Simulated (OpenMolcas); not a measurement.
**Ir⁶⁺ among point charges: CASSCF and CASPT2 levels and susceptibility**

Aim: the splitting of the states of Ir⁶⁺ in the field of 6 point charges, its lowest levels with spin-orbit coupling and its magnetic susceptibility.

Method: state-averaged CASSCF and CASPT2, spin-orbit coupling by RASSI with atomic mean-field integrals. Code: OpenMolcas 26.06.

## Step 1: The system

* Species: Ir⁶⁺ (iridium, Z = 77, 71 electrons)
* Basis: ANO-RCC-VDZP [7s6p4d2f], 59 functions
* Scalar Hamiltonian: DKH2, point nucleus
* Inactive shells: 1s 2s 2p 3s 3p 3d 4s 4p 4d 4f 5s 5p
* Active space: 3 electrons in 5 orbitals (5d)
* Some configurations of this space: 5d3
* Orbitals: optimised for each spin and parity, averaged over all roots

The outer shells:

5d3
```
5d [↑ ][↑ ][↑ ][  ][  ]
```

The ion sits among 6 point charges of -0.85 e arranged as an octahedron (Oh), 2.16 Å from the ion.

Each step is its own input file, run in one work folder so that later steps find the files of earlier ones. Labels, J, g values, rates, χT and fits are worked out afterwards by a script from the matrices that RASSI stores. The input lists half of the charges; inversion (Group=XYZ) makes the rest.

## Step 2: GATEWAY and SEWARD: basis and integrals

The input, a.inp:

```
&GATEWAY
Coord
1

Ir 0.0 0.0 0.0
Basis=ANO-RCC-VDZP
Group=XYZ
NoMove
AngMom=0.0 0.0 0.0
AMFI
XField
3 Angstrom 0
2.160000 0.000000 0.000000 -0.850000
0.000000 2.160000 0.000000 -0.850000
0.000000 0.000000 2.160000 -0.850000
&SEWARD
```

Launch:

```
$ OMP_NUM_THREADS=1 MOLCAS_MEM=1689 MOLCAS_PROJECT=a pymolcas a.inp > a.log
```

What it wrote:

```text
Basis set label: IR.ANO-RCC...7S6P4D2F.

      Electronic valence basis set:
      ------------------
      Associated Effective Charge  77.000000 au
      Associated Actual Charge     77.000000 au
      Nuclear Model: Point charge

      Shell  nPrim  nBasis  Cartesian Spherical Contaminant
         s      24       7        X
         p      21       6        X
         d      15       4                 X
         f      11       2                 X
                  Relativistic Douglas-Kroll-Hess integrals:
                    - DKH order of Hamiltonian: 2
                    - DKH order of Properties : 0
                  Atomic mean-field integrals
```

## Step 3: Reference wave functions, quartets of even parity, 10 roots

The input, a.inp:

```
&RASSCF
FileOrb=start.orb
Symmetry=1
Spin=4
nActEl=3 0 0
Inactive=15 19
Ras2=5 0
CIRoot=10 10 1
SDav=10
CIMx=300
Iter=120 100
PrWF=0.3
OrbListing=Nothing
MaxOrb=0
>>> COPY $Project.JobIph JOB001
```

start.orb holds the contracted functions of the basis, ordered by shell, or the orbitals of the step before.

What it wrote, shortened:

```text
[...]
      Number of active orbitals                  5
[...]
      Spin quantum number                      1.5
[...]
      Active orbitals                            5   0
[...]
      Number of CSFs                            10
      Number of root(s) required                10
[...]
      Convergence after  7 iterations
[...]
      Natural orbitals and occupation numbers for root  1
      sym 1:   1.000000   1.000000  -0.000000   1.000000  -0.000000
      Natural orbitals and occupation numbers for root  2
      sym 1:   0.972020   0.972020   1.000000   0.027980   0.027980
      Natural orbitals and occupation numbers for root  3
      sym 1:   0.031860   0.968140   0.031860   1.000000   0.968140
::    RASSCF root number  1 Total energy: -17810.00904165
::    RASSCF root number  2 Total energy: -17809.99951710
::    RASSCF root number  3 Total energy: -17809.99951710
[...]
::    RASSCF root number  7 Total energy: -17809.99212883
::    RASSCF root number  8 Total energy: -17809.93117515
::    RASSCF root number  9 Total energy: -17809.93117515
::    RASSCF root number 10 Total energy: -17809.93117515
```

## Step 4: Reference wave functions, doublets of even parity, 40 roots

The input, a.inp:

```
&RASSCF
FileOrb=start.orb
Symmetry=1
Spin=2
nActEl=3 0 0
Inactive=15 19
Ras2=5 0
CIRoot=40 40 1
SDav=40
CIMx=300
Iter=120 100
PrWF=0.3
OrbListing=Nothing
MaxOrb=0
>>> COPY $Project.JobIph JOB002
```

What it wrote, shortened:

```text
[...]
      Number of active orbitals                  5
[...]
      Spin quantum number                      0.5
[...]
      Active orbitals                            5   0
[...]
      Number of CSFs                            40
      Number of root(s) required                40
[...]
      Convergence after  7 iterations
[...]
      Natural orbitals and occupation numbers for root  1
      sym 1:   0.873409   0.817917   0.178680   0.940375   0.189619
      Natural orbitals and occupation numbers for root  2
      sym 1:   0.881059   0.936550   0.189619   0.814092   0.178680
      Natural orbitals and occupation numbers for root  3
      sym 1:   0.836950   0.843373   0.386360   0.751704   0.181613
::    RASSCF root number  1 Total energy: -17809.92967439
::    RASSCF root number  2 Total energy: -17809.92967439
::    RASSCF root number  3 Total energy: -17809.92835095
[...]
::    RASSCF root number 27 Total energy: -17809.88736008
::    RASSCF root number 28 Total energy: -17809.88736008
::    RASSCF root number 29 Total energy: -17809.83870702
::    RASSCF root number 30 Total energy: -17809.83734346
```

## Step 5: State interaction with spin-orbit coupling

The input, a.inp:

```
&RASSI
NrOfJobIphs=2 10 40
1 2 3 4 5 6 7 8 9 10
1 2 3 4 5 6 7 8 9 10 11 12 13 14 15 16 17 18 19 20 21 22 23 24 25 26 27
28 29 30 31 32 33 34 35 36 37 38 39 40
IphNames
JOB001
JOB002
EJob
SpinOrbit
DIPRint=1.0
SOCoupling=1000.0
Subsets=2
Property=9
'ANGMOM' 1 'ANGMOM' 2 'ANGMOM' 3 'MLTPL  1' 1 'MLTPL  1' 2 'MLTPL  1' 3
'AMFI' 1 'AMFI' 2 'AMFI' 3
SOProperty=3
'ANGMOM' 1 'ANGMOM' 2 'ANGMOM' 3
```

What it wrote, shortened:

```text
SPIN-FREE ENERGIES:
  (Shifted by EMIN (a.u.) =     -17810.0090416527)
 SF State       Relative EMIN(au)   Rel lowest level(eV)    D:o, cm**(-1)      L_eff
     1             0.0000000000        0.0000000000              0.0000         3.0
     2             0.0095245576        0.2591764165           2090.3988         3.0
     3             0.0095245576        0.2591764165           2090.3988         3.0
     4             0.0095245576        0.2591764165           2090.3988         3.0
     5             0.0169128205        0.4602212911           3711.9350         3.0
     6             0.0169128205        0.4602212911           3711.9350         3.0
     7             0.0169128205        0.4602212911           3711.9350         3.0
     8             0.0778664981        2.1188553542          17089.7210         1.0
     9             0.0778664981        2.1188553542          17089.7210         1.0
    10             0.0778664981        2.1188553542          17089.7210         1.0
[...]
Eigenvalues of complex Hamiltonian:
   -----------------------------------
  (Shifted by EMIN (a.u.) =     -17810.0090416527)
 SO State       Relative EMIN(au)   Rel lowest level(eV)    D:o, cm**(-1)     J-value
     1            -0.0644303569        0.0000000001              0.0000         0.9
     2            -0.0644303569        0.0000000001              0.0000         1.0
     3            -0.0644303569        0.0000000000              0.0000         1.4
     4            -0.0644303569        0.0000000000              0.0000         1.4
     5            -0.0292395739        0.9575899897           7723.4841         2.4
     6            -0.0292395739        0.9575899897           7723.4841         1.5
     7            -0.0292395739        0.9575899898           7723.4841         1.5
     8            -0.0292395739        0.9575899897           7723.4841         2.4
     9            -0.0255724897        1.0573764331           8528.3161         2.0
    10            -0.0255724897        1.0573764331           8528.3161         2.0
    11             0.0000764514        1.7553196760          14157.6080         2.8
[...]
```

Time for these steps: 10 s (1 thread of Arm Neoverse V1, shared host).

Spin-free states, with their symmetry labels:

| state | degeneracy | E (cm-1) | free-ion L (%) |
| --- | --- | --- | --- |
| 4A2 | 1 | 0 | F (100) |
| 4T2 | 3 | 2090 | F (100) |
| 4T1 | 3 | 3712 | F (100) |
| 4T1 | 3 | 17090 | P (100) |
| 2E | 2 | 17419 | G (88) |
| 2T1 | 3 | 17710 | G (89) |
| 2A1 | 1 | 18078 | G (100) |
| 2T2 | 3 | 18760 | G (98) |
| 2T1 | 3 | 22226 | H (57) |
| 2T2 | 3 | 22620 | H (87) |
| 2E | 2 | 23672 | H (74) |
| 2T1 | 3 | 23993 | H (57) |
| 2T1 | 3 | 24304 | H (77) |
| 2T2 | 3 | 25840 | D (85) |
| 2E | 2 | 26706 | D (72) |
| 2A2 | 1 | 37384 | F (100) |
| 2T2 | 3 | 37683 | F (99) |
| 2T1 | 3 | 38164 | F (99) |
| 2E | 2 | 58480 | D (100) |
| 2T2 | 3 | 58910 | D (99) |

With spin-orbit coupling:

```json
{"E (cm-1)": "0.0", "Degeneracy": "4", "Label": "Γ8", "2S+1": "4", "g": ""}
{"E (cm-1)": "7723", "Degeneracy": "4", "Label": "Γ8", "2S+1": "4", "g": ""}
{"E (cm-1)": "8528", "Degeneracy": "2", "Label": "Γ7", "2S+1": "4", "g": "1.42 1.42 1.42"}
{"E (cm-1)": "14158", "Degeneracy": "2", "Label": "Γ6", "2S+1": "4", "g": "2.88 2.88 2.88"}
{"E (cm-1)": "14236", "Degeneracy": "4", "Label": "Γ8", "2S+1": "4", "g": ""}
{"E (cm-1)": "14680", "Degeneracy": "2", "Label": "Γ7", "2S+1": "4", "g": "3.30 3.30 3.30"}
{"E (cm-1)": "17855", "Degeneracy": "4", "Label": "Γ8", "2S+1": "4", "g": ""}
{"E (cm-1)": "18279", "Degeneracy": "4", "Label": "Γ8", "2S+1": "4", "g": ""}
{"E (cm-1)": "19111", "Degeneracy": "2", "Label": "Γ6", "2S+1": "4", "g": "4.47 4.47 4.47"}
{"E (cm-1)": "19728", "Degeneracy": "4", "Label": "Γ8", "2S+1": "4", "g": ""}
{"E (cm-1)": "22033", "Degeneracy": "2", "Label": "Γ6", "2S+1": "4", "g": "2.12 2.12 2.12"}
{"E (cm-1)": "28592", "Degeneracy": "4", "Label": "Γ8", "2S+1": "2", "g": ""}
{"E (cm-1)": "28717", "Degeneracy": "2", "Label": "Γ6", "2S+1": "2", "g": "1.80 1.80 1.80"}
{"E (cm-1)": "29638", "Degeneracy": "2", "Label": "Γ7", "2S+1": "2", "g": "2.78 2.78 2.78"}
{"E (cm-1)": "30118", "Degeneracy": "4", "Label": "Γ8", "2S+1": "2", "g": ""}
{"E (cm-1)": "30377", "Degeneracy": "4", "Label": "Γ8", "2S+1": "2", "g": ""}
{"E (cm-1)": "30666", "Degeneracy": "2", "Label": "Γ6", "2S+1": "2", "g": "3.49 3.49 3.49"}
{"E (cm-1)": "31604", "Degeneracy": "2", "Label": "Γ7", "2S+1": "4", "g": "2.59 2.59 2.59"}
{"E (cm-1)": "31626", "Degeneracy": "4", "Label": "Γ8", "2S+1": "4", "g": ""}
{"E (cm-1)": "36143", "Degeneracy": "4", "Label": "Γ8", "2S+1": "2", "g": ""}
{"E (cm-1)": "37935", "Degeneracy": "2", "Label": "Γ6", "2S+1": "2", "g": "1.24 1.24 1.24"}
{"E (cm-1)": "39720", "Degeneracy": "4", "Label": "Γ8", "2S+1": "2", "g": ""}
{"E (cm-1)": "39875", "Degeneracy": "2", "Label": "Γ7", "2S+1": "2", "g": "3.93 3.93 3.93"}
{"E (cm-1)": "40533", "Degeneracy": "4", "Label": "Γ8", "2S+1": "2", "g": ""}
```

Principal g values are given for doublets only; a zero marks a field direction without first-order Zeeman splitting.

Powder χT (cm³ K/mol): 0.11 at 2 K, 0.11 at 5 K, 0.11 at 10 K, 0.11 at 20 K, 0.11 at 50 K, 0.11 at 100 K, 0.11 at 150 K, 0.12 at 200 K, 0.12 at 250 K, 0.12 at 300 K.

A ligand-field fit to the states below 45000 cm-1 gives 10Dq = 2123 cm-1, B = 966 cm-1 and C = 4045 cm-1 (C/B = 4.19), with a deviation of 17 cm-1.

## Step 6: CASPT2: IPEA 0.25, imaginary shift 0.1 (closed shells correlated: 5s 5p)

The input, a.inp:

```
>>> COPY JOB001 $Project.JobIph
&CASPT2
Multistate=10 1 2 3 4 5 6 7 8 9 10
NoMult
Frozen=14 16
IPEA=0.25
Imaginary=0.1
MaxIter=60
WThr=0.0 0.3 0.05
PrWF=0.5
NoMix
>>> COPY JOB002 $Project.JobIph
&CASPT2
Multistate=40 1 2 3 4 5 6 7 8 9 10 11 12 13 14 15 16 17 18 19 20 21 22
23 24 25 26 27 28 29 30 31 32 33 34 35 36 37 38 39 40
NoMult
Frozen=14 16
IPEA=0.25
Imaginary=0.1
MaxIter=60
WThr=0.0 0.3 0.05
PrWF=0.5
NoMix
```

What it wrote:

```text
Orbital specifications:
      -----------------------

      Symmetry species                           1   2
                                                ag  au
      Frozen orbitals                           14  16
      Inactive orbitals                          1   3
      Active orbitals                            5   0
      Secondary orbitals                         7  13
      Deleted orbitals                           0   0
      Number of basis functions                 27  32
Type of calculation                        SS-CASPT2
      Fock operator                              state-specific
      IPEA shift                                 0.25
      Real shift                                 0.00
      Imaginary shift                            0.10
      The input orbitals will be transformed to quasi-canonical
Reference energy:      -17810.0090416527
      E2 (Non-variational):      -0.1363614293
      Shift correction:          -0.0000477832
      E2 (Variational):          -0.1364092125
      Total energy:          -17810.1454508652
      Residual norm:              0.0000001358
      Reference weight:           0.97574
      Contributions to the CASPT2 correlation energy
      Active & Virtual Only:         -0.0087114366
      One Inactive Excited:          -0.0632860980
      Two Inactive Excited:          -0.0643638947
Reference energy:      -17809.9995170951
      E2 (Non-variational):      -0.1366020912
      Shift correction:          -0.0000482268
      E2 (Variational):          -0.1366503180
      Total energy:          -17810.1361674131
      Residual norm:              0.0000001460
      Reference weight:           0.97562
      Contributions to the CASPT2 correlation energy
      Active & Virtual Only:         -0.0088045378
      One Inactive Excited:          -0.0634017160
      Two Inactive Excited:          -0.0643958374
::    CASPT2 Root  1     Total energy: -17810.14545087
::    CASPT2 Root  2     Total energy: -17810.13616741
::    CASPT2 Root  3     Total energy: -17810.13617629
::    CASPT2 Root  4     Total energy: -17810.13646218
::    CASPT2 Root  5     Total energy: -17810.12934769
::    CASPT2 Root  6     Total energy: -17810.12967380
::    CASPT2 Root  7     Total energy: -17810.12933747
::    CASPT2 Root  8     Total energy: -17810.07595980
::    CASPT2 Root  9     Total energy: -17810.07581786
::    CASPT2 Root 10     Total energy: -17810.07592994
Orbital specifications:
      -----------------------

      Symmetry species                           1   2
                                                ag  au
      Frozen orbitals                           14  16
      Inactive orbitals                          1   3
      Active orbitals                            5   0
      Secondary orbitals                         7  13
      Deleted orbitals                           0   0
      Number of basis functions                 27  32
Type of calculation                        SS-CASPT2
      Fock operator                              state-specific
      IPEA shift                                 0.25
      Real shift                                 0.00
      Imaginary shift                            0.10
      The input orbitals will be transformed to quasi-canonical
Reference energy:      -17809.9296743917
      E2 (Non-variational):      -0.1426225245
      Shift correction:          -0.0000588017
      E2 (Variational):          -0.1426813262
      Total energy:          -17810.0723557179
      Residual norm:              0.0000001207
      Reference weight:           0.97363
      Contributions to the CASPT2 correlation energy
      Active & Virtual Only:         -0.0112909864
      One Inactive Excited:          -0.0657255113
      Two Inactive Excited:          -0.0656060268
Reference energy:      -17809.9296743917
      E2 (Non-variational):      -0.1426587842
      Shift correction:          -0.0000588592
      E2 (Variational):          -0.1427176434
      Total energy:          -17810.0723920351
      Residual norm:              0.0000001207
      Reference weight:           0.97362
      Contributions to the CASPT2 correlation energy
      Active & Virtual Only:         -0.0112909071
      One Inactive Excited:          -0.0657615947
      Two Inactive Excited:          -0.0656062824
::    CASPT2 Root  1     Total energy: -17810.07235572
::    CASPT2 Root  2     Total energy: -17810.07239204
::    CASPT2 Root  3     Total energy: -17810.07115095
::    CASPT2 Root  4     Total energy: -17810.07116084
::    CASPT2 Root  5     Total energy: -17810.07124356
::    CASPT2 Root  6     Total energy: -17810.07034984
::    CASPT2 Root  7     Total energy: -17810.06707834
::    CASPT2 Root  8     Total energy: -17810.06701821
::    CASPT2 Root  9     Total energy: -17810.06701561
::    CASPT2 Root 10     Total energy: -17810.05179024
::    CASPT2 Root 11     Total energy: -17810.05184231
::    CASPT2 Root 12     Total energy: -17810.05168367
::    CASPT2 Root 13     Total energy: -17810.04814413
::    CASPT2 Root 14     Total energy: -17810.04818622
::    CASPT2 Root 15     Total energy: -17810.04817361
::    CASPT2 Root 16     Total energy: -17810.04423546
::    CASPT2 Root 17     Total energy: -17810.04414957
::    CASPT2 Root 18     Total energy: -17810.04336393
::    CASPT2 Root 19     Total energy: -17810.04348420
::    CASPT2 Root 20     Total energy: -17810.04340211
::    CASPT2 Root 21     Total energy: -17810.04033576
::    CASPT2 Root 22     Total energy: -17810.04031212
::    CASPT2 Root 23     Total energy: -17810.04028283
::    CASPT2 Root 24     Total energy: -17810.03919780
::    CASPT2 Root 25     Total energy: -17810.03938524
::    CASPT2 Root 26     Total energy: -17810.03911469
::    CASPT2 Root 27     Total energy: -17810.03266320
::    CASPT2 Root 28     Total energy: -17810.03263926
::    CASPT2 Root 29     Total energy: -17809.98963620
::    CASPT2 Root 30     Total energy: -17809.98791216
```

This run: 3.8 s of run time, 1 thread of Arm Neoverse V1, shared host.

SS-CASPT2: lowest energy less the reference's lowest, -0.1364 hartree; reference weights 0.970 to 0.976.

States without spin-orbit coupling:

| state | degeneracy | E (cm-1) | free-ion L (%) |
| --- | --- | --- | --- |
| 4A2 | 1 | 0 | F (100) |
| 4T2 | 3 | 2015 | F (100) |
| 4T1 | 3 | 3511 | F (100) |
| 4T1 | 3 | 15264 | P (100) |
| 2E | 2 | 16039 | G (88) |
| 2T1 | 3 | 16299 | G (89) |
| 2A1 | 1 | 16483 | G (100) |
| 2T2 | 3 | 17210 | G (98) |
| 2T1 | 3 | 20560 | H (57) |
| 2T2 | 3 | 21351 | H (87) |
| 2E | 2 | 22224 | H (74) |
| 2T1 | 3 | 22394 | H (57) |
| 2T1 | 3 | 23076 | H (77) |
| 2T2 | 3 | 23312 | D (85) |
| 2E | 2 | 24757 | D (72) |
| 2A2 | 1 | 34197 | F (100) |
| 2T2 | 3 | 34558 | F (99) |
| 2T1 | 3 | 35066 | F (99) |
| 2E | 2 | 53594 | D (100) |
| 2T2 | 3 | 54115 | D (99) |

With spin-orbit coupling:

```
E (cm-1)  Degeneracy  Label  2S+1               g
       0           4     Γ8     4                
    7980           4     Γ8     4                
    8720           2     Γ7     4  1.46 1.46 1.46
   14270           2     Γ6     4  2.84 2.84 2.84
   14330           4     Γ8     4                
   14750           2     Γ7     4  3.31 3.31 3.31
   17390           4     Γ8     4                
   17820           4     Γ8     4                
   18750           2     Γ6     4  4.40 4.40 4.40
   18940           4     Γ8     4                
   20740           2     Γ6     4  2.14 2.14 2.14
   27880           2     Γ6     2  1.90 1.90 1.90
   27910           4     Γ8     2                
   28700           2     Γ7     2  2.81 2.81 2.81
   29560           4     Γ8     2                
   29740           4     Γ8     2                
   30030           2     Γ6     2  3.60 3.60 3.60
   30110           2     Γ7     4  2.58 2.58 2.58
   30190           4     Γ8     4                
   34710           4     Γ8     2                
   36780           2     Γ6     2  1.22 1.22 1.22
   38680           4     Γ8     2                
   38990           2     Γ7     2  3.96 3.96 3.96
   39550           4     Γ8     2
```

Powder χT (cm³ K/mol): 0.11 at 2 K, 0.11 at 5 K, 0.11 at 10 K, 0.11 at 20 K, 0.11 at 50 K, 0.12 at 100 K, 0.12 at 150 K, 0.12 at 200 K, 0.12 at 250 K, 0.13 at 300 K.

A ligand-field fit to the states below 45000 cm-1 gives 10Dq = 2018 cm-1, B = 874 cm-1 and C = 3798 cm-1 (C/B = 4.34), with a deviation of 284 cm-1.

## Step 7: The methods side by side

A. CASSCF
B. SS-CASPT2, IPEA 0.25, imaginary shift 0.1 (closed shells correlated: 5s 5p)

| method | ground state | first state of that spin (cm-1) | first gap with spin-orbit (cm-1) | χT at 300 K |
| --- | --- | --- | --- | --- |
| A | 4A2 | 4T2 2090 | 7723.5 | 0.12 |
| B | 4A2 | 4T2 2015 | 7981.6 | 0.13 |

## Step 8: Summary of results

```
                                            quantity                                                                        value
                                              method  SS-CASPT2, IPEA 0.25, imaginary shift 0.1 (closed shells correlated: 5s 5p)
                              spin-free ground state                                              4A2, 1-fold in its orbital part
first state of the same spin within the active space                                                             4T2 at 2020 cm⁻¹
                                        lowest level                                                                    4-fold Γ8
                                          next level                                                                  7981.6 cm⁻¹
                                         χT at 300 K                                                               0.13 cm³ K/mol
                           effective moment at 300 K                                                                      1.00 μB
```

Cost by method:

| method | time of its own steps | time with the reference |
| --- | --- | --- |
| A. CASSCF | 10 s | 10 s |
| B. SS-CASPT2, IPEA 0.25, imaginary shift 0.1, +5s 5p | 3.8 s | 14 s |

Times are of one thread on a shared host.

In words: The spin-free ground state (4A2) comes to 100 % from free-ion F terms and keeps the highest spin of the shell. χT at 300 K is 0.13, against 1.88 cm³ K/mol for the spin alone, so spin-orbit coupling lowers it. A ligand-field fit to the states below 45000 cm-1 gives 10Dq = 2018 cm-1, B = 874 cm-1 and C = 3798 cm-1 (C/B = 4.34), with a deviation of 284 cm-1. CASPT2 does not keep the components of a term degenerate, and the means are used. The field of point charges can differ much from that of real complexes. This is an electrostatic model: the charges have no orbitals.
